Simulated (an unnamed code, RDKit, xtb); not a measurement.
**C2H11PSi3: which of the isomers drawn lies lowest?**

Which of a sample of isomers of C2H11PSi3 is the most stable in the gas at 298.15 K, and what are its properties? The sample is small against all isomers, and the most stable one of this formula need not be in it.

The funnel: GFN2-xTB relaxations, single points with a density functional, relaxations at PBE0-D3(BJ)/def2-SVP, harmonic vibrations (at GFN2-xTB), and a last energy at a higher level. All values are calculated.

### Step 1. Candidates

Isomers were taken from a list of plausible structures; this is a sample, not all of them. That gives 7 candidates.

```
label                            SMILES     spin
 c026        [SiH3][P@H][SiH2][SiH]1CC1  singlet
 c054          C=C[SiH2][Si@H]([SiH3])P  singlet
 c143      [SiH3]/C=C/[SiH2][P@H][SiH3]  singlet
 c556  C[C@H]1[SiH2][P@]([SiH3])[SiH2]1  singlet
 c679            P[SiH]1C[SiH2][SiH2]C1  singlet
 c681      P[SiH2][SiH2][C@@H]1C[SiH2]1  singlet
 c849          C=C[SiH2]P([SiH3])[SiH3]  singlet
```

Candidates are built by distance geometry, with a force field where one applies, in up to four conformers (letters a to d).

Q: Predict the outcome of this search (final energies at CCSD(T)/def2-SVP + MP2/def2-TZVPP - MP2/def2-SVP).

| quantity | value |
| --- | --- |
| lowest structure found | P[SiH]1C[SiH2][SiH2]C1, singlet |
| next finalist | C[C@H]1[SiH2][P@]([SiH3])[SiH2]1, singlet, 5.9 kcal/mol higher in G |
| share at equilibrium, among the finalists | 100.0 % |

The search ends on `P[SiH]1C[SiH2][SiH2]C1`. The margin of 5.9 kcal/mol over the next finalist is beyond the usual error of the last level; it says nothing of structures that weren't ranked. HF/STO-3G, r2SCAN-D4/def2-SVP, PBE0-D3(BJ)/def2-SVP, HF/def2-SVP and MP2/def2-SVP already put its bonding pattern lowest among the structures in one piece; GFN2-xTB favours the singlet C[C@H]1[SiH2][P@]([SiH3])[SiH2]1. 4 minima inside the window were never screened. The search is not exhaustive (a finite list of starts, one conformer a finalist), so a lower isomer can't be ruled out. Only 7 drawn patterns were tried, so whole families of isomers are missing, and the result ranks this sample alone. The lowest isomer need not be the one that is made and kept in a bottle, which depends on barriers.

Hardware: 4 threads of Arm Neoverse V1. One program was a development build of the unnamed code.
